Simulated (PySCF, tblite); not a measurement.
# C₃H₁₀B₂F₂Si: geometry, infrared bands and NMR shifts

Wanted: the infrared bands and NMR shifts of C₃H₁₀B₂F₂Si (`CC[SiH2]B(C)B(F)F`), by calculation.

Programs: tblite 0.8.0 and PySCF 2.14.0, with density-fitted response routines of our own. Each step states its level of theory. These are calculated values for one molecule in the gas phase, unless marked as measured. Atoms count from 0, in the outputs and in this text.

### 1 The molecule as given

18 atoms, charge 0, multiplicity 1; geometry from: force field or distance geometry start.

Bonds of the start (Å): C0–C1 1.54, C1–Si2 1.86, Si2–B3 1.94, B3–C4 1.60, B3–B5 1.66, B5–F6 1.44, B5–F7 1.45, C0–H8 1.11, C0–H9 1.12, C0–H10 1.10, C1–H11 1.11, C1–H12 1.10, Si2–H13 1.47, Si2–H14 1.48, C4–H15 1.10, C4–H16 1.11, C4–H17 1.10.

### 2 Optimising the geometry with GFN2-xTB

Job settings and geometry (Å):

```
{"job": {"kind": "relax", "xc": "GFN2-xTB", "basis": "xTB"}, "charge": 0, "multiplicity": 1}
C      2.236300    -0.335500     0.457200
C      1.708700     0.830000    -0.397300
Si     0.144400     0.355700    -1.282400
B     -1.277500    -0.020700    -0.013000
C     -1.931700    -1.477900     0.060900
B     -1.789200     1.154100     1.042400
F     -2.822700     0.872700     2.003100
F     -1.186600     2.476800     1.002800
H      2.437400    -1.220900    -0.180400
H      1.479700    -0.605800     1.241400
H      3.168200    -0.034900     0.959100
H      1.511100     1.700100     0.264200
H      2.476300     1.105500    -1.129300
H      0.388200    -0.824700    -2.125000
H     -0.289400     1.487000    -2.138800
H     -1.471900    -2.138400    -0.694700
H     -3.018400    -1.396500    -0.141900
H     -1.771600    -1.920200     1.060200
```

Command:

```sh
> OMP_NUM_THREADS=1 python probes_run.py task.json out
```

One launch serves the whole session: the jobs run in the order shown.

What it wrote:

```text
step      E/eV     max force
  0    -685.78905    3.365
  1    -686.17991    2.284
  2    -686.34934    2.418
  3    -686.41836    0.881
  4    -686.46613    0.418
  5    -686.48126    0.478
  6    -686.49083    0.342
  7    -686.49986    0.276
  8    -686.50761    0.236
  9    -686.51304    0.234
 10    -686.51665    0.152
 11    -686.51943    0.103
 12    -686.52134    0.103
 13    -686.52262    0.099
 14    -686.52361    0.083
 15    -686.52447    0.062
 16    -686.52518    0.065
 17    -686.52577    0.061
 18    -686.52625    0.061
 19    -686.52666    0.044
 20    -686.52705    0.052
 21    -686.52750    0.065
 22    -686.52804    0.072
 23    -686.52859    0.055
 24    -686.52908    0.057
 25    -686.52949    0.054
 26    -686.52989    0.061
 27    -686.53034    0.064
 28    -686.53076    0.042
 29    -686.53106    0.037
 30    -686.53129    0.030
 31    -686.53151    0.040
 32    -686.53178    0.045
 33    -686.53209    0.039
 34    -686.53240    0.037
 35    -686.53269    0.037
 36    -686.53298    0.044
 37    -686.53335    0.049
 38    -686.53385    0.072
 39    -686.53454    0.094
 40    -686.53535    0.081
 41    -686.53623    0.084
 42    -686.53740    0.099
 43    -686.53961    0.192
 44    -686.54369    0.371
 45    -686.55017    0.481
 46    -686.54859    0.655
 47    -686.53280    1.145
 48    -686.57338    0.368
 49    -686.57947    0.195
 50    -686.59223    0.301
 51    -686.59990    0.447
 52    -686.61269    0.367
 53    -686.62339    0.151
 54    -686.62750    0.489
 55    -686.63538    0.204
 56    -686.64229    0.210
 57    -686.65155    0.241
 58    -686.65458    0.149
 59    -686.65979    0.170
 60    -686.67168    0.345
 61    -686.67731    0.233
 62    -686.68208    0.201
 63    -686.68553    0.186
 64    -686.68757    0.135
 65    -686.69243    0.149
 66    -686.69648    0.153
 67    -686.69814    0.107
 68    -686.69902    0.092
 69    -686.69985    0.107
 70    -686.70115    0.098
 71    -686.70309    0.142
 72    -686.70413    0.151
 73    -686.70555    0.104
 74    -686.70650    0.069
 75    -686.70724    0.043
 76    -686.70771    0.050
 77    -686.70804    0.041
 78    -686.70829    0.041
 79    -686.70853    0.036
 80    -686.70879    0.046
 81    -686.70901    0.038
 82    -686.70918    0.035
 83    -686.70937    0.028
 84    -686.70952    0.031
 85    -686.70963    0.031
 86    -686.70971    0.021
 87    -686.70978    0.019
 88    -686.70988    0.023
 89    -686.70998    0.021
 90    -686.71005    0.019
 91    -686.71012    0.020
 92    -686.71022    0.021
 93    -686.71036    0.022
 94    -686.71054    0.028
 95    -686.71071    0.033
 96    -686.71085    0.032
 97    -686.71099    0.026
 98    -686.71113    0.030
 99    -686.71123    0.025
100    -686.71129    0.016
101    -686.71132    0.014
102    -686.71135    0.012
103    -686.71138    0.013
104    -686.71140    0.011
105    -686.71141    0.010
106    -686.71143    0.010
```

Along the way: (not every step is listed)

```csv
step,energy from step 0 (eV),largest force (eV/Å)
0,0.0000,3.3649
1,-0.3909,2.2841
2,-0.5603,2.4183
3,-0.6293,0.8810
4,-0.6771,0.4178
5,-0.6922,0.4781
6,-0.7018,0.3423
7,-0.7108,0.2756
8,-0.7186,0.2360
17,-0.7367,0.0611
26,-0.7408,0.0611
35,-0.7436,0.0367
44,-0.7546,0.3713
53,-0.8343,0.1514
62,-0.8930,0.2008
71,-0.9140,0.1421
80,-0.9197,0.0455
89,-0.9209,0.0206
98,-0.9221,0.0300
101,-0.9223,0.0142
102,-0.9223,0.0119
103,-0.9223,0.0127
104,-0.9224,0.0114
105,-0.9224,0.0099
106,-0.9224,0.0099
```

Close pairs (by a distance rule), those that changed most:

```csv
bond,before (Å),after (Å),change (Å)
B5–F7,1.454,1.333,-0.121
B5–F6,1.439,1.333,-0.106
C1–Si2,1.859,1.916,+0.058
C0–H9,1.123,1.089,-0.034
Si2–B3,1.943,1.976,+0.033
B3–C4,1.599,1.574,-0.025
C0–H8,1.109,1.088,-0.021
C1–H11,1.111,1.091,-0.019
```

The next job starts from the end point, and lists it.

### 3 Vibrational analysis with GFN2-xTB

Job settings and geometry (Å):

```
{"job": {"kind": "ir", "xc": "GFN2-xTB", "basis": "xTB"}, "charge": 0, "multiplicity": 1}
C      2.101801    -0.296431     0.448337
C      1.675493     0.813701    -0.506800
Si    -0.002139     0.443065    -1.355964
B     -1.273686    -0.060458     0.070262
C     -1.705797    -1.569205     0.186715
B     -1.792470     1.126711     1.098908
F     -2.879353     1.873361     0.906044
F     -1.113856     1.540394     2.168817
H      2.178843    -1.247174    -0.075319
H      1.377403    -0.409179     1.253469
H      3.070931    -0.075724     0.893528
H      1.596902     1.748933     0.050034
H      2.453182     0.961691    -1.256381
H      0.240481    -0.635735    -2.337799
H     -0.340023     1.631093    -2.161167
H     -1.082182    -2.272715    -0.361206
H     -2.708156    -1.639626    -0.244093
H     -1.806133    -1.926385     1.210958
```

What it wrote:

```text
mode    cm-1     km/mol
  1      14.2      0.79
  2      40.9      0.02
  3      56.2      0.54
  4      65.7      2.61
  5      72.3      1.78
  6     102.9      2.32
  7     133.8      0.73
  8     202.3      1.03
  9     233.6      0.18
 10     268.0      2.14
 11     365.6     22.64
 12     406.9      9.38
 13     464.7     17.60
 14     506.3     32.88
 15     545.8     44.16
 16     568.2      1.02
 17     640.6    109.74
 18     695.8    110.62
 19     738.6     44.20
 20     743.8     48.48
 21     758.1     88.57
 22     818.3    273.77
 23     975.5     21.98
 24     989.2      4.47
 25    1018.6      4.67
 26    1048.7     70.81
 27    1076.0      5.57
 28    1156.9    302.43
 29    1209.0    332.71
 30    1239.9      2.39
 31    1277.8      7.47
 32    1370.5     34.54
 33    1418.4      0.62
 34    1459.8      9.58
 35    1482.6      0.19
 36    1492.2      4.51
 37    1509.4      0.78
 38    1513.5      4.68
 39    2142.2    400.77
 40    2180.6    310.30
 41    2968.7      8.00
 42    2972.7     32.57
 43    2989.3     22.23
 44    3012.0     51.21
 45    3012.1     22.24
 46    3017.6     48.30
 47    3023.3     13.20
 48    3028.3     29.90
```

The strongest bands and the atoms that carry them (share of the mass-weighted mode):

```csv
cm⁻¹,km/mol,atoms
641,109.7,"H13 40 %, H14 24 %, C1 11 %, H12 10 %"
696,110.6,"C1 35 %, Si2 29 %, H11 10 %"
758,88.6,"B3 34 %, Si2 12 %"
818,273.8,"H13 47 %, H14 46 %"
1157,302.4,"B5 71 %, F7 16 %, F6 14 %"
1209,332.7,"B5 63 %, B3 14 %, F6 11 %"
2142,400.8,H13 93 %
2181,310.3,H14 93 %
```

### 4 NMR shieldings: PBE0/pcSseg-1

Settings changed since step 3:

```diff
@@ -1,2 +1,2 @@
-{"job": {"kind": "ir", "xc": "GFN2-xTB", "basis": "xTB"}, "charge": 0, "multiplicity": 1}
+{"job": {"kind": "nmr", "xc": "PBE0", "basis": "pcSseg-1"}, "charge": 0, "multiplicity": 1}
 C      2.101801    -0.296431     0.448337
```

Level: GIAO PBE0/pcSseg-1 NMR shielding, non-relativistic, gas phase.

What it wrote:

```text
coarse grid: 15432 points
cycle   1  E = -658.5919272712  dE =  5.334e-01  |g| = 7.077e-01  |ddm| = 3.729e+00
cycle   2  E = -658.5218949959  dE =  7.003e-02  |g| = 9.812e-01  |ddm| = 1.041e+00
cycle   3  E = -658.6870709049  dE = -1.652e-01  |g| = 6.284e-02  |ddm| = 6.049e-01
cycle   4  E = -658.6877890302  dE = -7.181e-04  |g| = 2.910e-02  |ddm| = 7.031e-02
cycle   5  E = -658.6879839821  dE = -1.950e-04  |g| = 4.967e-03  |ddm| = 2.855e-02
cycle   6  E = -658.6879906314  dE = -6.649e-06  |g| = 1.332e-03  |ddm| = 8.423e-03
final grid: 144896 points
cycle   7  E = -658.7390602052  dE = -5.654e-05  |g| = 8.424e-03  |ddm| = 2.963e-02
cycle   8  E = -658.7390513611  dE =  8.844e-06  |g| = 1.025e-02  |ddm| = 1.445e-02
cycle   9  E = -658.7390775938  dE = -2.623e-05  |g| = 5.673e-04  |ddm| = 8.394e-03
cycle  10  E = -658.7390776660  dE = -7.213e-08  |g| = 2.403e-04  |ddm| = 7.949e-04
cycle  11  E = -658.7390776794  dE = -1.341e-08  |g| = 5.470e-05  |ddm| = 2.530e-04
cycle  12  E = -658.7390776800  dE = -6.175e-10  |g| = 1.508e-05  |ddm| = 7.194e-05
converged SCF energy = -658.7390776800

GIAO shielding tensors (ppm)
atom      isotropic    diamagn.    paramagn.     s11        s22        s33       span
  0 C      171.226     249.547     -78.321    161.096    167.697    184.886     23.790
  1 C      179.520     252.549     -73.030    173.351    179.766    185.443     12.092
  2 Si     410.219     881.876    -471.657    377.605    414.325    438.727     61.122
  3 B      -24.328     203.694    -228.021   -146.321    -73.691    147.030    293.351
  4 C      159.721     251.002     -91.281    123.205    164.182    191.774     68.570
  5 B       66.207     194.540    -128.333     24.116     78.293     96.213     72.097
  6 F      217.034     466.537    -249.503     36.346    249.772    364.986    328.640
  7 F      216.923     470.480    -253.557     36.648    254.279    359.842    323.193
  8 H       30.647      31.467      -0.820     26.821     29.228     35.892      9.071
  9 H       31.451      33.347      -1.896     27.072     31.005     36.276      9.203
 10 H       30.286      29.085       1.201     25.240     27.535     38.082     12.842
 11 H       30.513      32.011      -1.497     26.858     28.424     36.258      9.400
 12 H       30.678      30.077       0.601     25.918     28.443     37.672     11.753
 13 H       27.736      30.266      -2.530     25.192     25.977     32.039      6.847
 14 H       27.376      29.679      -2.303     24.573     25.437     32.118      7.545
 15 H       28.942      31.744      -2.803     26.125     28.539     32.162      6.037
 16 H       30.483      28.217       2.265     25.856     28.975     36.617     10.761
 17 H       29.413      29.909      -0.496     26.225     28.097     33.917      7.692
```

Run time: 35 s. Hardware: 1 thread of Intel Xeon Platinum 8488C, shared host; peak memory 0.86 GiB.

The references, computed at this level on geometries of the same kind, shield at (ppm): ¹H TMS 31.72, ¹³C TMS 186.9, ²⁹Si TMS 349.2, ¹⁹F CFCl3 170.9, ¹¹B BF3·OEt2 100.1. Their shielding less the atom's gives the shift. The references are single molecules in the gas phase, so shifts against H2O, NH3, PH3, H3PO4 or CFCl3 are not on the usual liquid scales and can be off by tens of ppm. Atoms listed in one row are averaged.

```csv
atoms,environment,σ (ppm),δ (ppm),δ scaled to CDCl3
C4,methyl carbon bonded to B,159.7,27.2,24.6
C0,methyl carbon,171.2,15.7,13.4
C1,sp3 CH2 bonded to Si,179.5,7.4,5.3
"H13, H14","hydrogen on a silicon bonded to C, B",27.56,4.16,–
"H15, H16, H17",hydrogen on a methyl carbon bonded to B,29.61,2.10,2.09
"H11, H12",hydrogen on an sp3 CH2 bonded to Si,30.60,1.12,1.16
"H8, H9, H10",hydrogen on a methyl carbon,30.79,0.92,0.97
Si2,"silicon bonded to C, B, 2 H",410.2,-61.1,–
B3,"boron bonded to C, B, Si",-24.3,124.4,–
B5,"boron bonded to B, 2 F",66.2,33.9,–
"F6, F7",fluorine bonded to B,217.0,-46.0,–
```

The scaled column applies a straight-line fit of computed shieldings to shifts measured in CDCl3, and one for carbons that bear F (root-mean-square error 0.16 ppm for H, 1.9 ppm for C).

The run also stored atomic charges by several schemes (e):

```csv
atoms,Mulliken,IAO,Hirshfeld,ESP fit
C0,-0.29,-0.41,-0.12,-0.20
C1,-0.57,-0.51,-0.15,-0.08
Si2,0.51,0.60,0.26,0.19
B3,-0.30,-0.11,0.07,0.20
C4,-0.49,-0.54,-0.18,-0.55
B5,0.78,0.63,0.23,0.53
"F6, F7",-0.30,-0.31,-0.15,-0.28
```

Mayer bond orders: C0–C1 1.05, C1–Si2 0.92, Si2–B3 0.91, B3–C4 1.10, B3–B5 0.97, B5–F6 1.06, B5–F7 1.06.

### 5 Outcome

```
                                                                 quantity                       value
                                strongest single infrared mode (GFN2-xTB)       2142 cm⁻¹, 401 km/mol
                                             zero-point energy (GFN2-xTB)               81.5 kcal/mol
                                   ¹³C shifts against TMS (PBE0/pcSseg-1)         27.2, 15.7, 7.4 ppm
   ¹H shifts against TMS (PBE0/pcSseg-1, means over atoms taken as alike)  4.16, 2.10, 1.12, 0.92 ppm
                                  ²⁹Si shifts against TMS (PBE0/pcSseg-1)                   -61.1 ppm
                              ¹¹B shifts against BF3·OEt2 (PBE0/pcSseg-1)             124.4, 33.9 ppm
¹⁹F shifts against CFCl3 (PBE0/pcSseg-1, means over atoms taken as alike)                   -46.0 ppm
```

What this shows: Over 106 steps the energy fell by 0.922 eV; of the close pairs, B5–F7 changed most, 1.454 to 1.333 Å. No mode is imaginary among the 48: a minimum at this level. The strongest single mode, at 2142 cm⁻¹, moves mainly H13. Unscaled tight-binding wavenumbers are off by several per cent, some by more. Its intensities can rank the bands wrongly. At PBE0/pcSseg-1: The largest span, 326 ppm, is at F6, F7, where the paramagnetic term is -252 ppm.
